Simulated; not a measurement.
# BaInHg6: a trial structure relaxed

Where does BaInHg6 go from the start given, ZrTiF6 type (Fm-3m, No. 225)?

Method: DFT PBE, scalar-relativistic, plane waves, PAW.

### 1 The system as given

Symmetry: Fm-3m, No. 225, cubic system. Conventional cell: a = 10.459 Å, b = 10.459 Å, c = 10.459 Å, α = 90.00°, β = 90.00°, γ = 90.00°. Around Ba (site symmetry m-3m) lie 6 Hg at 2.69 Å. In (site symmetry m-3m) has 6 Hg at 2.54 Å as nearest neighbours. Around Hg (site symmetry 4mm) lie 1 In at 2.54 Å and 1 Ba at 2.69 Å.

Coordinates:

```xyz
8
Lattice="0.0000 5.2296 5.2296 5.2296 0.0000 5.2296 5.2296 5.2296 0.0000" Properties=species:S:1:pos:R:3 pbc="T T T"
Ba    5.2296    5.2296    5.2296
In    0.0000    0.0000    0.0000
Hg    5.2296    5.2296    2.5434
Hg    5.2296    5.2296    7.9157
Hg    2.5434    5.2296    5.2296
Hg    7.9157    5.2296    5.2296
Hg    5.2296    2.5434    5.2296
Hg    5.2296    7.9157    5.2296
```

### 2 Quick check of gap, pressure and forces

The input, input.yaml:

```yaml
crystal:
  lattice:
    - [0.0, 5.2295573945, 5.2295573945]
    - [5.2295573945, 0.0, 5.2295573945]
    - [5.2295573945, 5.2295573945, 0.0]
  atoms:
    - { symbol: Ba, position: [0.5, 0.5, 0.5] }
    - { symbol: In, position: [0.0, 0.0, 0.0] }
    - { symbol: Hg, position: [0.24318, 0.24318, 0.75682] }
    - { symbol: Hg, position: [0.75682, 0.75682, 0.24318] }
    - { symbol: Hg, position: [0.75682, 0.24318, 0.24318] }
    - { symbol: Hg, position: [0.24318, 0.75682, 0.75682] }
    - { symbol: Hg, position: [0.24318, 0.75682, 0.24318] }
    - { symbol: Hg, position: [0.75682, 0.24318, 0.75682] }
basis:
  ecutwfc: 420
kpoints:
  mp_grid: { grid: [4, 4, 4] }
hamiltonian:
  xc: pbe
scf:
  occupations: { method: gaussian, width: 0.1 }
  lower_state_search: "off"
output:
  forces: true
  stress: true
  eigenvalues: true
```

Started as:

```sh
> dft run input.yaml --threads 1 --pin off --max-ram 2560MiB --backend cpu --events-out ev --progress --plain --runs-dir out
```

Log (excerpt; [...] marks lines left out):

```text
Warning: RAYON_NUM_THREADS=1 ignored (pool sized by the plan → 1); use --threads N
[...]
Pseudopotentials: kind: paw
Pseudopotential: Ba, paw, valence charge 10, recommended cutoff 420 eV (normal), Ba.paw
Pseudopotential: In, paw, valence charge 13, recommended cutoff 420 eV (normal), In.paw
Pseudopotential: Hg, paw, valence charge 20, recommended cutoff 420 eV (normal), Hg.paw
Functional definition: PBE
[...]
Crystal: 8 atoms, lattice volume = 286.039 Å³
Basis set: ecut = 420 eV, 5601 PW (Γ), exchange–correlation on 100×100×100 points (8 copies of the dense FFT grid, shifted against one another)
Bands: 86, of which v1, the nominal top of the filled ones, is band 72 counted from 1 (71 counted from 0)
[...]
Entropy (-TS):   -0.025652 eV (-3.207 meV/atom)
Fermi energy:    8.801525 eV
[...]
--- Forces (eV/Å), atoms counted from 1 ---
  atom   1  Ba     0.00000000    -0.00000000     0.00000000
  atom   2  In    -0.00000000     0.00000000    -0.00000000
  atom   3  Hg    -0.00000000     0.00000000    -0.53693733
  atom   4  Hg    -0.00000000     0.00000000     0.53693733
  atom   5  Hg    -0.53693733     0.00000000     0.00000000
  atom   6  Hg     0.53693733     0.00000000    -0.00000000
  atom   7  Hg     0.00000000    -0.53693733     0.00000000
  atom   8  Hg    -0.00000000     0.53693733     0.00000000
[...]
--- Stress (GPa, compression-positive) ---
       16.561988       0.000000       0.000000
       -0.000000      16.561988      -0.000000
       -0.000000       0.000000      16.561988
  P = ⅓ Tr σ = 16.5620 GPa (165.620 kbar)
--- Band table (eV; the first three rows and the last of 8) ---
[...]
```

Run time: 14 s. Hardware: 1 thread of Oxide Virtual Turin-like (Zen 5), shared host; peak memory 0.65 GiB.

The probe gives pressure 16.6 GPa, largest force 0.54 eV/Å, gap on this mesh none (metal). With stress or forces this large, a rough relaxation on a coarse mesh goes ahead of the careful one.

### 3 A loose first relaxation

Edit input.yaml of step 2 so:

```diff
@@ -27 +27,6 @@
   eigenvalues: true
+relax:
+  adjacent_minimum: "off"
+  f_tol: 0.04
+  max_steps: 70
+  cell: { stress_tol: 0.4 }
```

Started as:

```sh
> dft run input.yaml --threads 1 --pin off --max-ram 2560MiB --backend cpu --events-out ev --progress --plain --runs-dir out
```

Log:

```text
Warning: RAYON_NUM_THREADS=1 ignored (pool sized by the plan → 1); use --threads N
Engine: dft, x86_64-unknown-linux-gnu
[... 5 set-up lines as earlier in the session ...]
  parameter kappa = 0.804
  parameter beta = 0.06672455060314922
  exchange = pbe_x(kappa = kappa, mu = beta*pi^2/3)
  correlation = pbe_c(beta = beta)
Crystal: 8 atoms, lattice volume = 286.039 Å³
Basis set: ecut = 420 eV, 5601 PW (Γ), exchange–correlation on 100×100×100 points (8 copies of the dense FFT grid, shifted against one another)
Bands: 86, of which v1, the nominal top of the filled ones, is band 72 counted from 1 (71 counted from 0)
Symmetry: 48 space group operations
Space group: Fm-3m (ITA 225), of the structure as read, at distance tolerance 6.6e-5 Å
k-points: 8 of 64
Non-local potential: Ba, projectors of the file, l = 0: 3, l = 1: 2, l = 2: 2, l = 3: 2
Non-local potential: In, projectors of the file, l = 0: 2, l = 1: 2, l = 2: 2, l = 3: 2
Non-local potential: Hg, projectors of the file, l = 0: 3, l = 1: 2, l = 2: 2, l = 3: 1
PAW form: soft (Blöchl's): semilocal exchange-correlation on the pseudo side does not see the compensation charge
PAW one-centre angular grid: Ba, 194 points (default); XC on 64 Gauss nodes
PAW one-centre angular grid: In, 590 points (default); XC on 64 Gauss nodes
PAW one-centre angular grid: Hg, 590 points (default); XC on 64 Gauss nodes
Initial density: superposition of atomic densities (neutral atoms: chi_scale 0, normalization atom), corrected by the library's trained network
Initial wavefunctions: pseudopotential atomic-orbital guess
Functional: x = pbe(κ = 0.804, μ = 0.2195149727645171), c = pbe(β = 0.06672455060314922)
SCF iter   1: F=—  HF=-94419.560342 eV  |F-HF|=—  |Δ(HF+E_count)|=         —  Δρ=3.37e-3  dr2=7.34e-2  ethr=1.77e-3  ⟨swp⟩=8.5  Hψ=3053  notcnv=0  defer=5
preconditioner: auto → LDOS  [insulator: Δε(μ)=0.134 eV  Ē_g=11.195 eV  σ=0.100 eV  W_gap=0.65  n_scr=64 (ndim 8)  ℏωp=21.2 eV  f_vac=0.253  D(μ)=4.86/eV (n_scr^D=26)  ε∞_Penn≈4.6  β→1.0]
SCF iter   2: F=—  HF=-94419.562114 eV  |F-HF|=—  |Δ(HF+E_count)|=   1.77e-3  Δρ=2.51e-3  dr2=3.23e-2  ethr=5.13e-5  ⟨swp⟩=2.4  Hψ=1420  notcnv=0  defer=42
SCF iter   3: F=—  HF=-94419.555933 eV  |F-HF|=—  |Δ(HF+E_count)|=   6.18e-3  Δρ=1.02e-3  dr2=3.47e-3  ethr=2.26e-5  ⟨swp⟩=2.0  Hψ=1167  notcnv=0  defer=42
SCF iter   4: F=—  HF=-94419.555608 eV  |F-HF|=—  |Δ(HF+E_count)|=   3.25e-4  Δρ=3.12e-4  dr2=3.99e-4  ethr=2.42e-6  ⟨swp⟩=2.0  Hψ=1205  notcnv=0  defer=42
SCF iter   5: F=—  HF=-94419.555632 eV  |F-HF|=—  |Δ(HF+E_count)|=   2.34e-5  Δρ=1.31e-4  dr2=3.74e-5  ethr=2.79e-7  ⟨swp⟩=2.1  Hψ=1137  notcnv=0  defer=42
SCF iter   6: F=—  HF=-94419.555479 eV  |F-HF|=—  |Δ(HF+E_count)|=   1.53e-4  Δρ=2.21e-5  dr2=1.81e-6  ethr=2.62e-8  ⟨swp⟩=2.0  Hψ=1200  notcnv=0  defer=42
SCF iter   7: F=—  HF=-94419.555479 eV  |F-HF|=—  |Δ(HF+E_count)|=   8.16e-7  Δρ=9.10e-6  dr2=2.35e-7  ethr=1.27e-9  ⟨swp⟩=2.0  Hψ=1185  notcnv=0  defer=42
SCF iter   8: F=-94419.555479 eV  HF=-94419.555479 eV  |F-HF|=2.39e-9  |Δ(HF+E_count)|=   3.14e-8  Δρ=2.91e-6  dr2=3.68e-8  ethr=6.99e-11  ⟨swp⟩=11.8  Hψ=3652  notcnv=0
SCF 1 converged in 8 iterations: F = -94419.555479 eV  dr2 = 3.68e-8
relax step   1: F+E_penalty+E_count = -94419.55547940 eV  Δ(F+E_penalty+E_count) = +0.000e0 eV  max|allowed force component| = 5.369e-1 eV/Å  Δτ_max = 0.0000 Å  P = +16.562 GPa  Ω = 286.039 Å³  (8 SCF iters, dr2 threshold 1.00e-7 eV, accepted)
[... from here on, the SCF cycles and remarks between the steps are left out ...]
relax step   2: F+E_penalty+E_count = -94423.01567342 eV  Δ(F+E_penalty+E_count) = -3.460e0 eV  max|allowed force component| = 4.290e-2 eV/Å  Δτ_max = 0.0453 Å  P = +9.189 GPa  Ω = 330.044 Å³  energy of the carried Pulay correction = -9.578e-3 eV  (8 SCF iters, dr2 threshold 8.00e-7 eV, accepted)
relax step   3: F+E_penalty+E_count = -94425.08465854 eV  Δ(F+E_penalty+E_count) = -2.069e0 eV  max|allowed force component| = 1.525e-1 eV/Å  Δτ_max = 0.0043 Å  P = +4.992 GPa  Ω = 378.241 Å³  energy of the carried Pulay correction = -1.863e-2 eV  (9 SCF iters, dr2 threshold 8.00e-7 eV, accepted)
relax step   4: F+E_penalty+E_count = -94426.16173632 eV  Δ(F+E_penalty+E_count) = -1.077e0 eV  max|allowed force component| = 5.108e-2 eV/Å  Δτ_max = 0.0287 Å  P = +1.494 GPa  Ω = 430.906 Å³  energy of the carried Pulay correction = -2.715e-2 eV  (8 SCF iters, dr2 threshold 8.00e-7 eV, accepted)
relax step   5: F+E_penalty+E_count = -94426.25660095 eV  Δ(F+E_penalty+E_count) = -9.486e-2 eV  max|allowed force component| = 4.086e-3 eV/Å  Δτ_max = 0.0144 Å  P = -0.383 GPa  Ω = 458.147 Å³  energy of the carried Pulay correction = -3.110e-2 eV  (8 SCF iters, dr2 threshold 8.00e-7 eV, accepted)
relax step   6: F+E_penalty+E_count = -94426.78136372 eV  Δ(F+E_penalty+E_count) = -5.248e-1 eV  max|allowed force component| = 1.790e-2 eV/Å  Δτ_max = 0.0000 Å  P = +1.803 GPa  Ω = 458.147 Å³  stress off target by 1.80e0 GPa  SCF on the basis re-selected at this cell (its energy is not comparable with the rows above)  (10 SCF iters)
relax step   7: F+E_penalty+E_count = -94427.03220077 eV  Δ(F+E_penalty+E_count) = -2.508e-1 eV  max|allowed force component| = 4.359e-3 eV/Å  Δτ_max = 0.0120 Å  P = +1.137 GPa  Ω = 486.090 Å³  energy of the carried Pulay correction = -3.241e-3 eV  (8 SCF iters, dr2 threshold 8.00e-7 eV, accepted)
relax step   8: F+E_penalty+E_count = -94427.25240411 eV  Δ(F+E_penalty+E_count) = -2.202e-1 eV  max|allowed force component| = 5.677e-2 eV/Å  Δτ_max = 0.0297 Å  P = +0.125 GPa  Ω = 549.786 Å³  energy of the carried Pulay correction = -1.005e-2 eV  (10 SCF iters, dr2 threshold 8.00e-7 eV, accepted)
relax step   9: F+E_penalty+E_count = -94427.25682800 eV  Δ(F+E_penalty+E_count) = -4.424e-3 eV  max|allowed force component| = 2.752e-2 eV/Å  Δτ_max = 0.0057 Å  P = +0.027 GPa  Ω = 556.990 Å³  energy of the carried Pulay correction = -1.078e-2 eV  (8 SCF iters, dr2 threshold 2.01e-7 eV, accepted)
relax step  10: F+E_penalty+E_count = -94427.26496115 eV  Δ(F+E_penalty+E_count) = -8.133e-3 eV  max|allowed force component| = 2.708e-2 eV/Å  Δτ_max = 0.0000 Å  P = +0.037 GPa  Ω = 556.990 Å³  stress off target by 3.67e-2 GPa  SCF on the basis re-selected at this cell (its energy is not comparable with the rows above)  (9 SCF iters)
basis re-selected at this cell: Δ(F+E_penalty+E_count) = -8.133e-3 eV, ΔP = +0.010 GPa vs the last step (what re-selecting the basis moved, of the pressure what is left beyond the Pulay correction that the steps carried, after the strain that the cell walked since its last selection, with what the two solves' SCF thresholds leave and, on support functions, any second-order correction that the steps lacked; it is no measure of the basis error at this ecutwfc). The dense FFT grid was sized anew with the basis: this SCF ran on 64×64×64 points, the steps before it on 60×60×60, so part of this shift can come from that change (see relax.cell in the input reference). This SCF's stress stands 3.67e-2 GPa from its target on what of the cell is left free (relax.cell.stress_tol is 4.00e-1 GPa) and its largest allowed force component is 2.71e-2 eV/Å (relax.f_tol is 4.00e-2 eV/Å): within both
SCF converged after 9 iterations
Free energy (F): -94427.264961 eV
Harris-Foulkes:  -94427.264961 eV  (|F-HF|=1.35e-9)
Internal energy: -94427.224844 eV  (E = F + TS)
E sigma→0 (E₀):  -94427.244903 eV
Entropy (-TS):   -0.040117 eV (-5.015 meV/atom)
Fermi energy:    3.277526 eV
--- Per-component energies (eV) ---
  E_band       = -3972.117077
  E_kinetic    = 4038.909534
  E_local      = -30371.042114  (includes V_loc(G=0)·N_el)
  E_nonlocal   = 857.025872
  E_hartree    = 13154.735334
  E_xc         = -1703.038304
  E_vxc        = -1802.878995  (∫ρ·V_xc dr)
  E_paw        = -69052.478260  (= ΣΔE_a)
  E_vpaw       = -3003.609735  (= ΣTr[D̂ρ^β])
  E_aug_tail   = 0.005569  (compensation charges beyond the density's cutoff)
  E_ewald      = -11351.342476
  E_smearing   = -0.040117  (= −TS)
  E_closure    = 0.000000  (closes the sum)
  Σ components = -94427.264961   (vs F -94427.264961, Δ=0.00e0)
--- Forces (eV/Å), atoms counted from 1 ---
  atom   1  Ba    -0.00000000     0.00000000    -0.00000000
  atom   2  In     0.00000000    -0.00000000     0.00000000
  atom   3  Hg     0.00000000    -0.00000000     0.02708218
  atom   4  Hg    -0.00000000     0.00000000    -0.02708218
  atom   5  Hg     0.02708218    -0.00000000    -0.00000000
  atom   6  Hg    -0.02708218     0.00000000     0.00000000
  atom   7  Hg     0.00000000     0.02708218    -0.00000000
  atom   8  Hg    -0.00000000    -0.02708218    -0.00000000
  max |Σ_I F_I| component: 6.94e-18 eV/Å
--- Stress (GPa, compression-positive) ---
        0.036710       0.000000      -0.000000
        0.000000       0.036710       0.000000
       -0.000000       0.000000       0.036710
  P = ⅓ Tr σ = 0.0367 GPa (0.367 kbar)
--- Band table (eV; the first three rows and the last of 8) ---
  k-point 0: bands = ["-111.8565", "-111.8565", "-111.8565", "-111.8565", "-111.8565", "-111.8565", "-60.3156", "-60.3155", "-60.3155", "-60.3155", "-60.3154", "-60.3154", "-60.2926", "-60.2926", "-60.2926", "-60.2926", "-60.2926", "-60.2926", "-60.2926", "-60.2926", "-60.2926", "-60.2925", "-60.2925", "-60.2925", "-25.8078", "-11.4022", "-11.4022", "-11.3352", "-11.3352", "-11.3352", "-11.0174", "-11.0174", "-11.0174", "-4.5386", "-3.8961", "-3.8961", "-3.8961", "-3.8244", "-3.8244", "-3.8244", "-3.7703", "-3.7703", "-3.7492", "-3.7492", "-3.7492", "-3.7441", "-3.7441", "-3.7441", "-3.7133", "-3.7075", "-3.7075", "-3.6620", "-3.6620", "-3.6620", "-3.6454", "-3.6454", "-3.6408", "-3.6408", "-3.6408", "-3.6274", "-3.6274", "-3.6274", "-3.6064", "-2.7591", "-0.9250", "-0.9250", "-0.9250", "-0.3497", "-0.3497", "0.1938", "3.2717", "3.2717", "3.2717", "3.5393", "3.5393", "3.5393", "5.1556", "5.1556", "5.7065", "6.2809", "6.2809", "6.2809", "6.3683", "6.3683", "6.3683", "6.4316"]
[... 3 lines left out ...]
--- Relaxed structure (8 steps of the walk, 8 accepted, 2 SCFs on fresh bases) ---
  F+E_penalty+E_count = -94427.26496115 eV   max|allowed force component| = 2.708e-2 eV/Å   (the final SCF, on the basis selected at the relaxed cell)
  cell:  # Å, volume = 556.9900 Å³
    - [5.099791575413585e-35, 6.530390231699493, 6.530390231699493]
    - [6.530390231699493, -3.858911499288122e-33, 6.530390231699493]
    - [6.530390231699493, 6.530390231699493, -3.043682417838412e-33]
  atoms:
    - { symbol: Ba, position: [0.5000000000000001, 0.5000000000000001, 0.5000000000000001] }
    - { symbol: In, position: [3.5244735915200496e-19, -1.036609879858848e-19, -1.4512538318023742e-19] }
    - { symbol: Hg, position: [0.2308799940330653, 0.2308799940330653, 0.769120005966935] }
    - { symbol: Hg, position: [0.769120005966935, 0.769120005966935, 0.23087999403306525] }
    - { symbol: Hg, position: [0.769120005966935, 0.2308799940330653, 0.23087999403306536] }
    - { symbol: Hg, position: [0.23087999403306525, 0.769120005966935, 0.7691200059669349] }
    - { symbol: Hg, position: [0.2308799940330653, 0.769120005966935, 0.23087999403306536] }
    - { symbol: Hg, position: [0.769120005966935, 0.23087999403306525, 0.7691200059669349] }
```

Wall time 2.8 min (1 thread of Oxide Virtual Turin-like (Zen 5), shared host); peak memory 0.95 GiB.

The steps of the relaxation:

| step | energy from step 1 (eV/cell) | largest force component (eV/Å) | pressure (GPa) | volume (Å³) |
| --- | --- | --- | --- | --- |
| 1 | 0.0000 | 0.5369 | 16.56 | 286.04 |
| 2 | -3.4602 | 0.0429 | 9.19 | 330.04 |
| 3 | -5.5292 | 0.1525 | 4.99 | 378.24 |
| 4 | -6.6063 | 0.0511 | 1.49 | 430.91 |
| 5 | -6.7011 | 0.0041 | -0.38 | 458.15 |
| 6 | -7.2259 | 0.0179 | 1.80 | 458.15 |
| 7 | -7.4767 | 0.0044 | 1.14 | 486.09 |
| 8 | -7.6969 | 0.0568 | 0.12 | 549.79 |
| 9 | -7.7013 | 0.0275 | 0.03 | 556.99 |
| 10 | -7.7095 | 0.0271 | 0.04 | 556.99 |

Step 1 is the start. Steps 6, 10 each repeat the geometry before them on a plane-wave basis chosen anew, so the energy can jump there without any move.

Lengths and angles in the start's conventional setting:

|  | before | after | change |
| --- | --- | --- | --- |
| a (Å) | 10.459 | 13.061 | +24.9 % |
| b (Å) | 10.459 | 13.061 | +24.9 % |
| c (Å) | 10.459 | 13.061 | +24.9 % |
| volume (Å³/atom) | 35.75 | 69.62 | +94.7 % |
| shortest distance (Å) | 2.543 | 3.015 | +18.6 % |
| space group (0.01 Å) | Fm-3m | Fm-3m | same |

The run keeps the 48 symmetry operations of the start, so it could not have lowered the symmetry.

[end of part 1 of 3]
